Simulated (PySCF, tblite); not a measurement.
**C3H9FSeSi2: geometry, infrared bands and NMR shifts**

Aim: predict the infrared bands and NMR shifts of C3H9FSeSi2 (`FC[Si@@H]1C[SiH2]C[Se]1`).

Computed with tblite 0.8.0 and PySCF 2.14.0, with density-fitted response routines of our own, on a single molecule in the gas phase. Atoms count from 0, in the outputs and in this text.

**1. Starting geometry**

16 atoms, charge 0, multiplicity 1; geometry from: force field or distance geometry start.

Bonds of the start (Å): F0–C1 1.38, C1–Si2 1.84, Si2–C3 1.86, C3–Si4 1.87, Si4–C5 1.86, C5–Se6 1.95, Se6–Si2 2.29, C1–H7 1.11, C1–H8 1.11, Si2–H9 1.46, C3–H10 1.11, C3–H11 1.11, Si4–H12 1.45, Si4–H13 1.49, C5–H14 1.11, C5–H15 1.11.

**2. Geometry optimisation with GFN2-xTB**

The job: settings as JSON, then the geometry in Å.

```
{"job": {"kind": "relax", "xc": "GFN2-xTB", "basis": "xTB"}, "charge": 0, "multiplicity": 1}
F     -3.527000    -0.055800    -0.337700
C     -2.634200     0.578900     0.502900
Si    -0.939000     0.259900    -0.127900
C      0.001200    -1.068500     0.770200
Si     1.657200    -0.874700    -0.077100
C      2.171100     0.899800     0.108600
Se     0.541000     1.965100     0.263600
H     -2.737200     0.254200     1.564300
H     -2.830200     1.669700     0.492200
H     -0.904600    -0.072800    -1.545200
H      0.094000    -0.867400     1.856900
H     -0.461300    -2.049900     0.551000
H      2.651000    -1.822800     0.397900
H      1.380300    -1.153200    -1.514300
H      2.668700     1.278600    -0.810000
H      2.861400     1.067800     0.963100
```

Command:

```console
OMP_NUM_THREADS=1 python probes_run.py task.json out
```

The driver reads the jobs from task.json and runs them one after another.

Standard output:

```text
step      E/eV     max force
  0    -608.39254    1.739
  1    -608.54291    0.700
  2    -608.60807    0.524
  3    -608.67048    0.611
  4    -608.70598    0.376
  5    -608.72075    0.260
  6    -608.73164    0.295
  7    -608.74226    0.328
  8    -608.75379    0.328
  9    -608.76655    0.368
 10    -608.77918    0.316
 11    -608.78907    0.261
 12    -608.79622    0.196
 13    -608.80199    0.174
 14    -608.80709    0.198
 15    -608.81202    0.208
 16    -608.81631    0.189
 17    -608.81971    0.126
 18    -608.82279    0.157
 19    -608.82595    0.182
 20    -608.82876    0.146
 21    -608.83101    0.115
 22    -608.83303    0.099
 23    -608.83523    0.160
 24    -608.83783    0.170
 25    -608.84066    0.130
 26    -608.84342    0.139
 27    -608.84599    0.131
 28    -608.84853    0.144
 29    -608.85122    0.132
 30    -608.85434    0.181
 31    -608.85831    0.186
 32    -608.86319    0.198
 33    -608.86825    0.193
 34    -608.87248    0.157
 35    -608.87560    0.128
 36    -608.87835    0.120
 37    -608.88150    0.163
 38    -608.88479    0.161
 39    -608.88750    0.146
 40    -608.88955    0.113
 41    -608.89119    0.109
 42    -608.89234    0.118
 43    -608.89348    0.088
 44    -608.89410    0.046
 45    -608.89434    0.040
 46    -608.89448    0.036
 47    -608.89475    0.041
 48    -608.89497    0.036
 49    -608.89514    0.024
 50    -608.89525    0.021
 51    -608.89535    0.027
 52    -608.89547    0.034
 53    -608.89563    0.036
 54    -608.89579    0.031
 55    -608.89595    0.033
 56    -608.89607    0.026
 57    -608.89618    0.025
 58    -608.89629    0.027
 59    -608.89643    0.031
 60    -608.89659    0.030
 61    -608.89677    0.036
 62    -608.89700    0.042
 63    -608.89726    0.041
 64    -608.89757    0.045
 65    -608.89788    0.039
 66    -608.89817    0.052
 67    -608.89840    0.050
 68    -608.89862    0.038
 69    -608.89879    0.030
 70    -608.89898    0.035
 71    -608.89913    0.035
 72    -608.89927    0.027
 73    -608.89934    0.019
 74    -608.89939    0.015
 75    -608.89942    0.017
 76    -608.89949    0.022
 77    -608.89959    0.029
 78    -608.89971    0.031
 79    -608.89981    0.026
 80    -608.89989    0.027
 81    -608.89998    0.025
 82    -608.90010    0.027
 83    -608.90023    0.033
 84    -608.90039    0.037
 85    -608.90055    0.035
 86    -608.90074    0.033
 87    -608.90097    0.032
 88    -608.90117    0.026
 89    -608.90130    0.023
 90    -608.90138    0.021
 91    -608.90141    0.034
 92    -608.90152    0.029
 93    -608.90160    0.023
 94    -608.90177    0.017
 95    -608.90181    0.014
 96    -608.90186    0.016
 97    -608.90190    0.017
 98    -608.90196    0.017
 99    -608.90201    0.014
100    -608.90203    0.007
```

Along the way: (not every step is listed)

| step | energy from step 0 (eV) | largest force (eV/Å) |
| --- | --- | --- |
| 0 | 0.0000 | 1.7391 |
| 1 | -0.1504 | 0.6999 |
| 2 | -0.2155 | 0.5236 |
| 3 | -0.2779 | 0.6106 |
| 4 | -0.3134 | 0.3758 |
| 5 | -0.3282 | 0.2596 |
| 6 | -0.3391 | 0.2955 |
| 7 | -0.3497 | 0.3284 |
| 8 | -0.3612 | 0.3278 |
| 16 | -0.4238 | 0.1891 |
| 24 | -0.4453 | 0.1703 |
| 32 | -0.4706 | 0.1981 |
| 40 | -0.4970 | 0.1129 |
| 48 | -0.5024 | 0.0356 |
| 56 | -0.5035 | 0.0265 |
| 64 | -0.5050 | 0.0447 |
| 72 | -0.5067 | 0.0273 |
| 80 | -0.5073 | 0.0271 |
| 88 | -0.5086 | 0.0261 |
| 95 | -0.5093 | 0.0138 |
| 96 | -0.5093 | 0.0159 |
| 97 | -0.5094 | 0.0175 |
| 98 | -0.5094 | 0.0171 |
| 99 | -0.5095 | 0.0136 |
| 100 | -0.5095 | 0.0071 |

Distances of close pairs at the start and the end, largest changes first:

| bond | before (Å) | after (Å) | change (Å) |
| --- | --- | --- | --- |
| C1–Si2 | 1.837 | 1.915 | +0.079 |
| Si4–C5 | 1.857 | 1.913 | +0.057 |
| Si2–C3 | 1.859 | 1.901 | +0.042 |
| C5–Se6 | 1.953 | 1.984 | +0.030 |
| C3–Si4 | 1.870 | 1.900 | +0.030 |
| Si4–H13 | 1.490 | 1.465 | -0.025 |
| C5–H14 | 1.111 | 1.089 | -0.022 |
| C5–H15 | 1.111 | 1.089 | -0.022 |

The next job starts from the end point, and lists it.

**3. Harmonic vibrations with GFN2-xTB**

The job: settings as JSON, then the geometry in Å.

```
{"job": {"kind": "ir", "xc": "GFN2-xTB", "basis": "xTB"}, "charge": 0, "multiplicity": 1}
F     -3.560415    -0.198937     0.398803
C     -2.576250     0.722460     0.679535
Si    -0.984272     0.287525    -0.292861
C     -0.038532    -1.209290     0.399298
Si     1.802337    -0.979454    -0.010815
C      2.117792     0.905171     0.088749
Se     0.475911     2.014483    -0.006092
H     -2.436150     0.711242     1.763293
H     -2.969778     1.699239     0.389782
H     -1.335991     0.113038    -1.707413
H     -0.174500    -1.262674     1.479134
H     -0.424728    -2.137758    -0.011190
H      2.662235    -1.651971     0.966042
H      2.072763    -1.432098    -1.377756
H      2.758065     1.245880    -0.723342
H      2.603916     1.182091     1.023355
```

Standard output:

```text
mode    cm-1     km/mol
  1     -20.1      2.06
  2      43.8      6.72
  3      67.9      1.54
  4      92.0      4.77
  5     179.4      3.49
  6     198.9      3.23
  7     245.9      5.67
  8     272.8      0.38
  9     398.9     36.04
 10     447.7     27.72
 11     512.1      3.69
 12     557.6      5.52
 13     572.1    114.78
 14     619.6    104.67
 15     630.1     19.17
 16     677.3     50.00
 17     699.9    111.08
 18     711.9    156.16
 19     715.3     89.64
 20     743.8     86.86
 21     755.2    302.02
 22     783.0    199.02
 23     799.8     98.16
 24     974.2      3.94
 25    1030.1      8.57
 26    1034.5     54.73
 27    1101.5    103.52
 28    1133.2      3.55
 29    1196.3     13.87
 30    1271.8      0.71
 31    1431.3      8.43
 32    1434.7      1.23
 33    1439.3      3.57
 34    2213.7    194.08
 35    2253.4    492.22
 36    2254.3    200.30
 37    2951.4     27.31
 38    2961.0     24.79
 39    2976.3     11.29
 40    2983.1     17.09
 41    2984.9     11.90
 42    3021.2      9.99
```

Which atoms move in the most intense modes:

| cm⁻¹ | km/mol | atoms |
| --- | --- | --- |
| 572 | 114.8 | H9 81 % |
| 700 | 111.1 | C1 26 %, Si2 15 %, H13 14 %, C3 11 % |
| 712 | 156.2 | C5 15 %, H14 15 %, H15 14 % |
| 755 | 302.0 | H12 46 %, H13 43 % |
| 783 | 199.0 | Si4 29 %, C3 21 % |
| 2214 | 194.1 | H9 95 % |
| 2253 | 492.2 | H12 57 %, H13 37 % |
| 2254 | 200.3 | H13 59 %, H12 39 % |

**4. Nuclear shieldings: PBE0/pcSseg-1**

Settings changed since step 3:

```diff
@@ -1,2 +1,2 @@
-{"job": {"kind": "ir", "xc": "GFN2-xTB", "basis": "xTB"}, "charge": 0, "multiplicity": 1}
+{"job": {"kind": "nmr", "xc": "PBE0", "basis": "pcSseg-1"}, "charge": 0, "multiplicity": 1}
 F     -3.560415    -0.198937     0.398803
```

Method: GIAO PBE0/pcSseg-1 NMR shielding, non-relativistic, gas phase.

Standard output:

```text
coarse grid: 63248 points
cycle   1  E = -3199.0203306666  dE = -4.897e-01  |g| = 8.397e-01  |ddm| = 3.824e+00
cycle   2  E = -3198.9900716412  dE =  3.026e-02  |g| = 7.877e-01  |ddm| = 8.962e-01
cycle   3  E = -3199.0799988596  dE = -8.993e-02  |g| = 2.015e-01  |ddm| = 6.301e-01
cycle   4  E = -3199.0872201337  dE = -7.221e-03  |g| = 3.558e-02  |ddm| = 1.606e-01
cycle   5  E = -3199.0874493731  dE = -2.292e-04  |g| = 1.148e-02  |ddm| = 3.772e-02
cycle   6  E = -3199.0874821487  dE = -3.278e-05  |g| = 2.363e-03  |ddm| = 1.204e-02
cycle   7  E = -3199.0874833103  dE = -1.162e-06  |g| = 9.124e-04  |ddm| = 2.963e-03
final grid: 130504 points
cycle   8  E = -3199.0875111590  dE =  1.680e-07  |g| = 1.251e-03  |ddm| = 2.451e-03
cycle   9  E = -3199.0875106847  dE =  4.743e-07  |g| = 1.807e-03  |ddm| = 2.906e-03
cycle  10  E = -3199.0875115926  dE = -9.079e-07  |g| = 1.326e-04  |ddm| = 1.720e-03
cycle  11  E = -3199.0875115971  dE = -4.472e-09  |g| = 9.910e-06  |ddm| = 1.332e-04
cycle  12  E = -3199.0875115971  dE = -2.092e-11  |g| = 4.595e-06  |ddm| = 1.313e-05
converged SCF energy = -3199.0875115971

GIAO shielding tensors (ppm)
atom      isotropic    diamagn.    paramagn.     s11        s22        s33       span
  0 F      468.870     470.543      -1.673    427.742    477.805    501.064     73.322
  1 C      106.185     249.064    -142.879     58.676     83.750    176.129    117.453
  2 Si     336.542     879.389    -542.846    269.837    358.134    381.655    111.817
  3 C      187.109     258.908     -71.799    172.595    184.580    204.152     31.557
  4 Si     374.812     879.400    -504.588    290.594    404.227    429.615    139.021
  5 C      176.345     251.628     -75.283    141.907    180.985    206.142     64.236
  6 Se    2010.060    3002.325    -992.265   1611.035   1882.153   2536.993    925.958
  7 H       26.850      29.700      -2.849     22.405     28.313     29.833      7.428
  8 H       26.659      28.564      -1.905     21.239     28.726     30.012      8.773
  9 H       26.269      28.693      -2.424     22.309     23.936     32.561     10.253
 10 H       31.249      32.171      -0.922     26.203     28.361     39.184     12.981
 11 H       31.082      30.780       0.303     25.232     27.709     40.306     15.074
 12 H       26.998      28.247      -1.249     22.732     24.603     33.661     10.929
 13 H       27.365      28.667      -1.302     23.203     25.053     33.839     10.636
 14 H       29.646      29.501       0.145     22.010     27.410     39.517     17.508
 15 H       29.633      30.066      -0.434     22.120     27.254     39.524     17.404
```

It took 30 s on 1 thread of Intel Xeon 6975P-C, shared host; peak memory 0.85 GiB.

Shifts follow as δ = σ(reference) − σ, with reference shieldings (ppm) from runs at the same level and on the same kind of geometry: ¹H TMS 31.72, ¹³C TMS 186.9, ²⁹Si TMS 349.2, ¹⁹F CFCl3 170.9, ⁷⁷Se Me2Se 1758. The references are single molecules in the gas phase, so shifts against H2O, NH3, PH3, H3PO4 or CFCl3 are not on the usual liquid scales and can be off by tens of ppm.

| atoms | environment | σ (ppm) | δ (ppm) |
| --- | --- | --- | --- |
| C1 | sp3 CH2 bonded to F and Si | 106.2 | 80.7 |
| C5 | sp3 CH2 bonded to Se and Si | 176.3 | 10.6 |
| C3 | sp3 CH2 bonded to 2 Si | 187.1 | -0.2 |
| H9 | hydrogen on a silicon bonded to 2 C, Se, in a 5-membered ring | 26.27 | 5.45 |
| H8 | hydrogen on an sp3 CH2 bonded to F and Si | 26.66 | 5.06 |
| H7 | hydrogen on an sp3 CH2 bonded to F and Si | 26.85 | 4.87 |
| H12 | hydrogen on a silicon bonded to 2 C, in a 5-membered ring | 27.00 | 4.72 |
| H13 | hydrogen on a silicon bonded to 2 C, in a 5-membered ring | 27.36 | 4.35 |
| H15 | hydrogen on an sp3 CH2 bonded to Se and Si | 29.63 | 2.08 |
| H14 | hydrogen on an sp3 CH2 bonded to Se and Si | 29.65 | 2.07 |
| H11 | hydrogen on an sp3 CH2 bonded to 2 Si | 31.08 | 0.63 |
| H10 | hydrogen on an sp3 CH2 bonded to 2 Si | 31.25 | 0.47 |
| F0 | fluorine on an sp3 carbon | 468.9 | -297.9 |
| Si2 | silicon bonded to 2 C, Se, H, in a 5-membered ring | 336.5 | 12.6 |
| Si4 | silicon bonded to 2 C, 2 H, in a 5-membered ring | 374.8 | -25.7 |
| Se6 | selenium bonded to C, Si, in a 5-membered ring | 2010 | -252 |

Charges from the same density, by scheme (e):

| atoms | Mulliken | IAO | Hirshfeld | ESP fit |
| --- | --- | --- | --- | --- |
| F0 | -0.34 | -0.32 | -0.13 | -0.22 |
| C1 | -0.13 | -0.23 | -0.07 | -0.12 |
| Si2 | 0.80 | 0.78 | 0.31 | 0.41 |
| C3 | -0.86 | -0.83 | -0.25 | -0.46 |
| Si4 | 0.69 | 0.77 | 0.35 | 0.30 |
| C5 | -0.57 | -0.65 | -0.17 | -0.37 |
| Se6 | -0.39 | -0.13 | -0.06 | -0.26 |

Mayer bond orders: F0–C1 0.84, C1–Si2 0.91, Si2–C3 0.91, C3–Si4 0.92, Si4–C5 0.85, C5–Se6 1.00, Se6–Si2 0.94.

Ring of atoms Si2, C3, Si4, C5, Se6: NICS(0) -6.0, NICS(1) -3.8, NICS(1)zz -0.3 ppm (means of both faces).

**5. Outcome**

| quantity | value |
| --- | --- |
| strongest single infrared mode (GFN2-xTB) | 2253 cm⁻¹, 492 km/mol |
| zero-point energy (GFN2-xTB) | 67.7 kcal/mol |
| ¹³C shifts against TMS (PBE0/pcSseg-1) | 80.7, 10.6, -0.2 ppm |
| ¹H shifts against TMS (PBE0/pcSseg-1) | 5.45, 5.06, 4.87, 4.72, 4.35, 2.08, 2.07, 0.63, 0.47 ppm |
| ¹⁹F shifts against CFCl3 (PBE0/pcSseg-1) | -297.9 ppm |
| ²⁹Si shifts against TMS (PBE0/pcSseg-1) | 12.6, -25.7 ppm |
| ⁷⁷Se shifts against Me2Se (PBE0/pcSseg-1) | -252 ppm |

**Reading.** Relaxing lowered the energy by 0.509 eV in 100 steps; the close pair that moved most is C1–Si2, from 1.837 to 1.915 Å. The lowest mode is imaginary (20i cm⁻¹), so the xTB geometry is not a minimum. GFN2-xTB is a fitted tight-binding method: band positions and strengths are rough. Its intensities can rank the bands wrongly. C1 (sp3 CH2 bonded to F and Si) lies farthest downfield among carbon, at 80.7 ppm; deshielded by the electronegative neighbour. At PBE0/pcSseg-1: The largest span, 926 ppm, is at Se6, where the paramagnetic term is -992 ppm. Spin-orbit coupling is left out, which matters for shieldings and couplings at and beside the heavy atoms.
